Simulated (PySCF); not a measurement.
# C5H4F4S: a tour of settings, part 2 of 2

PySCF 2.14.0. Atoms count from 0.

## 5. J couplings: HCTH407/6-31++G**

Job settings and geometry (Å):

```
{"job": {"kind": "j", "xc": "HCTH407", "basis": "6-31++G**", "scf": {"max_cycle": 92}}, "charge": 0, "multiplicity": 1}
F     -2.980538    -0.960536    -0.336384
C     -1.975190    -0.033888     0.008700
C     -0.567997    -0.679861    -0.239175
C      0.589540     0.300800     0.102820
C      0.435008     1.557537     0.561443
S      0.259126     3.046212     1.102715
C      2.007192    -0.277224    -0.126984
F      2.236953    -1.401356     0.648126
F      3.013004     0.615977     0.162482
F      2.192395    -0.677710    -1.439183
H     -2.132254     0.879199    -0.634556
H     -2.126677     0.228076     1.095194
H     -0.485071    -0.989391    -1.320195
H     -0.466191    -1.608319     0.392165
```

Method: HCTH407/6-31++G** indirect spin-spin coupling, non-relativistic, gas phase.

The log of the run:

```text
final grid: 135696 points
cycle   1  E = -990.1929607874  dE =  1.043e+00  |g| = 1.015e+00  |ddm| = 2.068e+01
cycle   2  E = -989.5740546757  dE =  6.189e-01  |g| = 2.178e+00  |ddm| = 1.842e+01
cycle   3  E = -990.3563417036  dE = -7.823e-01  |g| = 2.778e-01  |ddm| = 1.492e+01
cycle   4  E = -990.3653903047  dE = -9.049e-03  |g| = 2.164e-01  |ddm| = 2.708e+00
cycle   5  E = -990.3801947968  dE = -1.480e-02  |g| = 4.661e-02  |ddm| = 8.857e-01
cycle   6  E = -990.3807017222  dE = -5.069e-04  |g| = 1.698e-02  |ddm| = 2.586e-01
cycle   7  E = -990.3807570804  dE = -5.536e-05  |g| = 6.641e-03  |ddm| = 5.982e-02
cycle   8  E = -990.3807692929  dE = -1.221e-05  |g| = 2.904e-03  |ddm| = 3.237e-02
cycle   9  E = -990.3807711812  dE = -1.888e-06  |g| = 6.381e-04  |ddm| = 1.336e-02
cycle  10  E = -990.3807712556  dE = -7.435e-08  |g| = 1.929e-04  |ddm| = 3.539e-03
cycle  11  E = -990.3807712636  dE = -8.039e-09  |g| = 4.593e-05  |ddm| = 9.594e-04
cycle  12  E = -990.3807712640  dE = -3.806e-10  |g| = 2.333e-05  |ddm| = 2.252e-04
converged SCF energy = -990.3807712640

Indirect spin-spin couplings (Hz)
  i      j    bonds     total        FC       PSO       DSO        SD
  0 F    1 C    1   -176.420  -214.621    21.168     0.749    16.285
  0 F    2 C    2     20.771    22.075    -1.963     0.045     0.614
  0 F    3 C    3     12.615    14.048    -1.535    -0.138     0.240
  0 F    4 C    4     -1.729    -0.886    -0.864    -0.104     0.125
  0 F    5 S    5     -0.615     0.038    -0.470    -0.040    -0.143
  0 F    6 C    4      1.058     1.035     0.191    -0.084    -0.084
  0 F    8 F    5      6.041     2.846     1.823    -0.703     2.076
  0 F   10 H    2     35.521    31.559     7.933    -0.882    -3.089
  0 F   11 H    2     35.637    31.664     7.944    -0.884    -3.087
  0 F   12 H    3      5.241     4.721     0.789     0.129    -0.398
  0 F   13 H    3      4.497     3.959     0.824     0.092    -0.378
  1 C    8 F    4      2.173     2.047     0.213    -0.154     0.067
  1 C   10 H    1    159.224   158.546    -0.280     0.958         -
  1 C   11 H    1    159.232   158.555    -0.279     0.956         -
  1 C   12 H    2     -6.286    -6.255    -0.074     0.043         -
  1 C   13 H    2     -6.200    -6.162    -0.081     0.042         -
  2 C    7 F    3     -0.627     0.093    -0.880     0.146     0.014
  2 C    8 F    3      2.096     1.753     0.217    -0.229     0.355
  2 C    9 F    3     -0.579     0.192    -0.946     0.155     0.021
  2 C   10 H    2     -0.897    -0.838    -0.050    -0.009         -
  2 C   11 H    2     -0.882    -0.822    -0.050    -0.010         -
  2 C   12 H    1    150.451   149.161     0.337     0.953         -
  2 C   13 H    1    150.166   148.874     0.342     0.951         -
  3 C    7 F    2     30.161    30.647    -2.011     0.209     1.316
  3 C    8 F    2     24.480    27.884    -3.933     0.164     0.365
  3 C    9 F    2     30.554    31.057    -2.010     0.210     1.297
  3 C   10 H    3      0.398     0.307    -0.116     0.206         -
  3 C   11 H    3      0.306     0.218    -0.109     0.197         -
  3 C   12 H    2     -9.230    -9.391    -0.043     0.204         -
  3 C   13 H    2     -9.227    -9.388    -0.042     0.203         -
  4 C    7 F    3      5.336     5.628     1.174    -0.102    -1.364
  4 C    8 F    3     -3.468    -1.615    -2.433     0.299     0.281
  4 C    9 F    3      5.249     5.633     1.146    -0.109    -1.421
  4 C   12 H    3      6.180     6.180     0.164    -0.164         -
  4 C   13 H    3      6.155     6.156     0.162    -0.164         -
  5 S    7 F    4      2.222     1.217     0.695    -0.053     0.363
  5 S    8 F    4     -0.503     0.380    -0.857     0.004    -0.031
  5 S    9 F    4      1.996     1.182     0.606    -0.054     0.262
  5 S   12 H    4      0.365     0.394     0.037    -0.065         -
  5 S   13 H    4      0.360     0.391     0.034    -0.065         -
  6 C    7 F    1   -297.896  -271.581   -32.550     1.412     4.823
  6 C    8 F    1   -296.718  -271.197   -32.154     1.425     5.208
  6 C    9 F    1   -297.618  -271.226   -32.605     1.413     4.800
  6 C   10 H    4     -0.456    -0.500     0.080    -0.036         -
  6 C   11 H    4     -0.456    -0.499     0.081    -0.038         -
  6 C   12 H    3      2.254     2.151    -0.202     0.306         -
  6 C   13 H    3      2.229     2.124    -0.201     0.306         -
  7 F    8 F    2     78.977    65.659   -35.085     0.007    48.396
  7 F    9 F    2     69.833    82.873   -60.810     0.032    47.738
  7 F   10 H    5      0.676     1.042     0.481    -0.754    -0.093
  7 F   11 H    5     -0.209     0.045     0.047    -0.208    -0.092
  7 F   12 H    4     -1.987    -1.961     0.208    -0.105    -0.129
  7 F   13 H    4      0.828     0.910    -1.330     1.404    -0.156
  8 F    9 F    2     78.681    64.705   -34.399     0.005    48.371
  8 F   10 H    5     -0.326    -0.170     0.393    -0.558     0.009
  8 F   11 H    5     -0.331    -0.172     0.402    -0.574     0.013
  8 F   12 H    4     -1.287    -0.591     0.325    -0.995    -0.027
  8 F   13 H    4     -1.326    -0.623     0.327    -1.009    -0.020
  9 F   10 H    5     -0.230     0.028     0.045    -0.212    -0.091
  9 F   11 H    5      0.721     1.090     0.480    -0.755    -0.094
  9 F   12 H    4      0.883     0.982    -1.389     1.443    -0.154
  9 F   13 H    4     -1.900    -1.868     0.163    -0.067    -0.128
 10 H   11 H    2     -9.988    -9.699     1.410    -1.698         -
 10 H   12 H    3      3.130     3.025     0.060     0.045         -
 10 H   13 H    3      9.306    10.038     1.541    -2.272         -
 11 H   12 H    3      9.215     9.947     1.542    -2.273         -
 11 H   13 H    3      3.358     3.241     0.035     0.082         -
 12 H   13 H    2    -15.567   -15.516     1.221    -1.272         -
```

Run time: 63 s. Hardware: 1 thread of Arm Neoverse V1, shared host; peak memory 0.74 GiB.

All coordinates were scaled by 1.03, so these values belong to a distorted geometry and are kept out of the summary. Its HOMO lies at -6.42 eV, against -7.26 eV in step 2 (PBE0/pcSseg-1), a different level, so the two don't compare directly.

## 6. Nuclear shieldings: PBE0/IGLO-II

Job settings and geometry (Å):

```
{"job": {"kind": "nmr", "xc": "PBE0", "basis": "IGLO-II", "pop": false}, "charge": 0, "multiplicity": 1}
F     -2.893726    -0.932559    -0.326586
C     -1.917660    -0.032901     0.008447
C     -0.551453    -0.660059    -0.232209
C      0.572369     0.292039     0.099825
C      0.422338     1.512172     0.545090
S      0.251579     2.957487     1.070597
C      1.948730    -0.269150    -0.123285
F      2.171799    -1.360540     0.629249
F      2.925247     0.598036     0.157750
F      2.128539    -0.657971    -1.397265
H     -2.070150     0.853591    -0.616074
H     -2.064735     0.221433     1.063295
H     -0.470943    -0.960574    -1.281743
H     -0.452613    -1.561475     0.380743
```

With the program's defaults for keys left out, this is: GIAO PBE0/IGLO-II NMR shielding, non-relativistic, gas phase.

The log of the run:

```text
coarse grid: 13880 points
cycle   1  E = -989.6634447301  dE =  1.646e+00  |g| = 1.011e+00  |ddm| = 3.380e+00
cycle   2  E = -989.4711131426  dE =  1.923e-01  |g| = 1.542e+00  |ddm| = 1.374e+00
cycle   3  E = -989.8204744703  dE = -3.494e-01  |g| = 1.667e-01  |ddm| = 9.044e-01
cycle   4  E = -989.8230644134  dE = -2.590e-03  |g| = 1.297e-01  |ddm| = 2.528e-01
cycle   5  E = -989.8278053486  dE = -4.741e-03  |g| = 1.841e-02  |ddm| = 1.256e-01
cycle   6  E = -989.8278696279  dE = -6.428e-05  |g| = 7.190e-03  |ddm| = 1.653e-02
cycle   7  E = -989.8278800502  dE = -1.042e-05  |g| = 2.261e-03  |ddm| = 6.248e-03
cycle   8  E = -989.8278812625  dE = -1.212e-06  |g| = 5.307e-04  |ddm| = 2.315e-03
final grid: 135696 points
cycle   9  E = -989.8631191431  dE = -1.013e-04  |g| = 1.146e-02  |ddm| = 3.351e-02
cycle  10  E = -989.8630299786  dE =  8.916e-05  |g| = 2.146e-02  |ddm| = 2.410e-02
cycle  11  E = -989.8631445172  dE = -1.145e-04  |g| = 3.065e-03  |ddm| = 1.937e-02
cycle  12  E = -989.8631470451  dE = -2.528e-06  |g| = 6.716e-04  |ddm| = 2.934e-03
cycle  13  E = -989.8631471153  dE = -7.020e-08  |g| = 2.060e-04  |ddm| = 4.565e-04
cycle  14  E = -989.8631471207  dE = -5.356e-09  |g| = 6.255e-05  |ddm| = 1.687e-04
cycle  15  E = -989.8631471215  dE = -8.156e-10  |g| = 1.784e-05  |ddm| = 5.533e-05
converged SCF energy = -989.8631471215

GIAO shielding tensors (ppm)
atom      isotropic    diamagn.    paramagn.     s11        s22        s33       span
  0 F      419.793     466.601     -46.808    386.064    411.282    462.034     75.971
  1 C      105.661     238.164    -132.504     66.382     85.240    165.361     98.979
  2 C      162.425     241.546     -79.121    145.652    166.464    175.158     29.505
  3 C      108.091     260.632    -152.541     36.576    130.360    157.337    120.761
  4 C      -68.883     257.407    -326.290   -171.827    -46.956     12.132    183.959
  5 S       65.567    1060.620    -995.053   -416.536     19.572    593.666   1010.202
  6 C       50.913     238.355    -187.442     34.358     56.281     62.102     27.743
  7 F      243.235     472.038    -228.803    157.816    240.482    331.406    173.590
  8 F      255.867     467.554    -211.687    169.966    245.446    352.188    182.221
  9 F      243.448     472.089    -228.640    158.423    241.363    330.559    172.136
 10 H       27.384      29.341      -1.956     22.324     29.171     30.657      8.333
 11 H       27.371      29.308      -1.937     22.380     29.167     30.566      8.187
 12 H       29.271      29.641      -0.370     24.277     29.384     34.152      9.874
 13 H       29.266      29.625      -0.359     24.308     29.328     34.162      9.854
```

Run time: 42 s. Hardware: 1 thread of Arm Neoverse V1, shared host; peak memory 1 GiB.

In short: δ C4 257.9, C6 138.1, C1 83.4, C3 80.9, H10 4.72, H12 2.83 ppm (means over like atoms).

## 7. Run by run: NMR shifts

Shifts (ppm) of some atoms, chosen among heavy atoms and hydrogens apart, means over like atoms, with basis size and wall time:

```tsv
run	C4	C6	C3	H10	H12	F7	F0	functions	time
PBE0/pcSseg-1	263.3	137.5	79.7	4.85	2.80	-74.1	-251.3	197	36 s
PBE0/IGLO-II	257.9	138.1	80.9	4.72	2.83	-66.9	-239.2	257	42 s
```

## 8. Results

The summary covers parts 1 to 2.

```
                                                                 quantity                                            value
                                   13C shifts against TMS (PBE0/pcSseg-1)               263.3, 137.5, 83.3, 79.7, 26.6 ppm
   1H shifts against TMS (PBE0/pcSseg-1, means over atoms taken as alike)                                   4.85, 2.80 ppm
19F shifts against CFCl3 (PBE0/pcSseg-1, means over atoms taken as alike)                                -74.1, -251.3 ppm
                                   33S shifts against CS2 (PBE0/pcSseg-1)                                          453 ppm
                                          lowest singlet (PBE0/def2-SVPD)                      2.40 eV (517 nm), f = 0.000
                                 brightest single state of those computed                      state 5, 6.16 eV, f = 0.052
                                                           lowest triplet                                          2.02 eV
                                                 range of the shift of F0                             -251.3 to -239.2 ppm
                                            property runs in this session  5, of which 0 failed and 2 gave unsound results
```

Single values in the summary come from the first sound run of each kind (PBE0/pcSseg-1; PBE0/def2-SVPD), which need not be the best level. The most deshielded hydrogen is H10, H11 (mean) (hydrogen on an sp3 CH2 bonded to F), at 4.85 ppm: its carbon carries F, hence the downfield position. At PBE0/pcSseg-1: Shielding is most anisotropic at S5 (span 1029 ppm, paramagnetic term -1007 ppm). The first singlet state (HOMO→LUMO 1.00) lies at 2.40 eV and is dark; of the 6 states computed, the strongest absorption comes from state 5 at 6.16 eV. The lowest triplet lies 0.38 eV below the lowest singlet (triplets in Tamm-Dancoff, singlets in full TDDFT). Among the atoms with a shift in every run: In ppm, F0 moves most: its shift spreads over 12.1 ppm, from -251.3 (PBE0/pcSseg-1) to -239.2 (PBE0/IGLO-II). Most of that comes from the computed reference, not from the atom's own shielding.
